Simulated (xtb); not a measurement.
# C2H7NSi2 (SMILES N#CC[SiH2][SiH3]) at GFN2-xTB

Aim: a structure relaxation of C2H7NSi2. 

The calculation is run with xtb 6.7.1.

5 further runs of the same task are left out: 5 set aside as unsound or not needed.

## Step 1: The system as given

C2H7NSi2: 12 atoms, total charge 0, spin state singlet. As SMILES, `N#CC[SiH2][SiH3]`. All atoms were displaced at random from a relaxed shape. The run starts from this shape.

Bond lengths: N1–C2 1.210 Å, C2–C3 1.512 Å, C3–Si4 1.884 Å, Si4–Si5 2.462 Å, C3–H6 1.045 Å, C3–H7 0.977 Å, Si4–H8 1.537 Å, Si4–H9 1.494 Å, Si5–H10 1.380 Å, Si5–H11 1.490 Å, Si5–H12 1.457 Å. Some angles: N1–C2–C3 173.4°, C2–C3–Si4 107.5°, C3–Si4–Si5 110.1°, C2–C3–H6 108.1°, C2–C3–H7 100.4°, Si4–C3–H6 107.2°, Si4–C3–H7 106.0°, C3–Si4–H8 109.9°, C3–Si4–H9 104.0°, Si5–Si4–H8 112.8°.

## Step 2: A structure relaxation at GFN2-xTB

detailed.inp

```
$chrg 0
$spin 0
$end
```

start.xyz

```xyz
12
C2H7NSi2
N      1.67300000    -1.32305000     1.97968000
C      1.05991000    -0.30560000     1.74788000
C      0.18285000     0.86581000     1.36915000
Si    -1.03038000     0.26312000     0.05914000
Si     0.19454000    -0.56425000    -1.91027000
H      0.78672000     1.59119000     0.91995000
H     -0.33659000     0.97029000     2.19048000
H     -1.97112000    -0.79236000     0.66213000
H     -1.85543000     1.46989000    -0.25112000
H      0.92324000     0.47603000    -2.44934000
H     -0.84604000    -1.10812000    -2.82686000
H      0.93457000    -1.77556000    -1.58249000
```

On the command line:

```bash
$ xtb start.xyz -o extreme -I detailed.inp | tee out.txt
```

What it wrote:

```text
* xtb version 6.7.1
[...]
          :  # basis functions                  39          :
[...]
          :  # electrons                        28          :
[...]
          :  Hamiltonian                  GFN2-xTB          :
[...]
          :  net charge                          0          :
          :  unpaired electrons                  0          :
[...]
   *** convergence criteria satisfied after 14 iterations ***
[...]
   *** GEOMETRY OPTIMIZATION CONVERGED AFTER 22 ITERATIONS ***
[...]
   *** convergence criteria satisfied after 3 iterations ***
[...]
         ::                     SUMMARY                     ::
         :::::::::::::::::::::::::::::::::::::::::::::::::::::
         :: total energy             -14.175796474572 Eh    ::
         :: gradient norm              0.000032512451 Eh/a0 ::
         :: HOMO-LUMO gap              4.408009985216 eV    ::
         ::.................................................::
         :: SCC energy               -14.399338468698 Eh    ::
         :: -> isotropic ES            0.030038684616 Eh    ::
         :: -> anisotropic ES          0.003863808400 Eh    ::
         :: -> anisotropic XC          0.019606383287 Eh    ::
         :: -> dispersion             -0.008311645319 Eh    ::
         :: repulsion energy           0.223541994126 Eh    ::
         :: add. restraining           0.000000000000 Eh    ::
         :: total charge               0.000000000000 e     ::
         :::::::::::::::::::::::::::::::::::::::::::::::::::::
[...]
        14        2.0000           -0.3852325             -10.4827 (HOMO)
        15                         -0.2232411              -6.0747 (LUMO)
[...]
     #   Z          covCN         q      C6AA      α(0)
     1   7 N        0.911    -0.277    27.143     7.535
     2   6 C        1.931     0.100    28.617     8.639
     3   6 C        3.698    -0.158    23.751     6.970
     4  14 Si       3.685     0.387   100.079    19.165
     5  14 Si       3.696     0.368   100.509    19.202
     6   1 H        0.924     0.042     2.424     2.435
     7   1 H        0.924     0.050     2.320     2.382
     8   1 H        0.917    -0.094     5.365     3.623
     9   1 H        0.916    -0.100     5.550     3.685
    10   1 H        0.917    -0.105     5.759     3.753
    11   1 H        0.918    -0.117     6.213     3.898
    12   1 H        0.919    -0.095     5.398     3.634
[...]
     #   Z sym  total        # sym  WBO       # sym  WBO       # sym  WBO
 ---------------------------------------------------------------------------
     1   7 N    2.997 --     2 C    2.805
     2   6 C    3.945 --     1 N    2.805     3 C    1.108
     3   6 C    3.971 --     2 C    1.108     6 H    0.954     7 H    0.952
                             4 Si   0.808
     4  14 Si   3.601 --     8 H    0.896     9 H    0.890     5 Si   0.853
                             3 C    0.808
     5  14 Si   3.656 --    11 H    0.902    12 H    0.901    10 H    0.899
                             4 Si   0.853
     6   1 H    0.998 --     3 C    0.954
     7   1 H    0.997 --     3 C    0.952
     8   1 H    0.991 --     4 Si   0.896
     9   1 H    0.990 --     4 Si   0.890
    10   1 H    0.989 --     5 Si   0.899
[...]
molecular dipole:
                 x           y           z       tot (Debye)
 q only:       -0.892       0.646      -0.791
   full:       -0.908       1.009      -0.655       3.831
molecular quadrupole (traceless):
[...]
          | TOTAL ENERGY              -14.175796474572 Eh   |
          | GRADIENT NORM               0.000032512451 Eh/α |
          | HOMO-LUMO GAP               4.408009985216 eV   |
           -------------------------------------------------
[...]
```

Standard error:

```text
normal termination of xtb
```

Run time: 0.44 s. Hardware: 1 thread of Intel Xeon at 2.50GHz (Skylake/Cascade Lake), shared host.

The path in brief:

```tsv
step	energy from the first frame kept (eV)
0	0.0000
1	-0.9536
2	-1.0756
3	-1.1039
4	-1.1217
5	-1.1235
6	-1.1254
7	-1.1257
8	-1.1259
9	-1.1259
10	-1.1260
11	-1.1260
12	-1.1260
13	-1.1260
14	-1.1261
15	-1.1261
16	-1.1261
17	-1.1261
18	-1.1261
19	-1.1261
20	-1.1261
21	-1.1261
```

After the run. Bond lengths: N1–C2 1.145 Å, C2–C3 1.425 Å, C3–Si4 1.931 Å, Si4–Si5 2.314 Å, C3–H6 1.091 Å, C3–H7 1.091 Å, Si4–H8 1.468 Å, Si4–H9 1.471 Å, Si5–H10 1.468 Å, Si5–H11 1.465 Å, Si5–H12 1.462 Å. Some angles: N1–C2–C3 177.8°, C2–C3–Si4 110.2°, C3–Si4–Si5 110.1°, C2–C3–H6 108.8°, C2–C3–H7 108.8°, Si4–C3–H6 110.3°, Si4–C3–H7 110.6°, C3–Si4–H8 105.3°, C3–Si4–H9 103.1°, Si5–Si4–H8 115.4°.

## Step 3: Summary of results

Level: GFN2-xTB.

| quantity | value |
| --- | --- |
| total energy at the end | -14.17580 Eh |
| dipole moment | 3.83 D |
| HOMO energy | -10.48 eV |
| LUMO energy | -6.07 eV |
| HOMO–LUMO gap | 4.41 eV |
| dispersion energy | -21.82 kJ/mol |
| mean polarisability (D4 model) | 84.9 bohr³ |

**Reading.** At the final geometry: Bond lengths: N1–C2 1.145 Å, C2–C3 1.425 Å, C3–Si4 1.931 Å, Si4–Si5 2.314 Å, C3–H6 1.091 Å, C3–H7 1.091 Å, Si4–H8 1.468 Å, Si4–H9 1.471 Å, Si5–H10 1.468 Å, Si5–H11 1.465 Å, Si5–H12 1.462 Å. Some angles: N1–C2–C3 177.8°, C2–C3–Si4 110.2°, C3–Si4–Si5 110.1°, C2–C3–H6 108.8°, C2–C3–H7 108.8°, Si4–C3–H6 110.3°, Si4–C3–H7 110.6°, C3–Si4–H8 105.3°, C3–Si4–H9 103.1°, Si5–Si4–H8 115.4°. The optimisation took 22 steps and changed the energy by -1.126 eV.
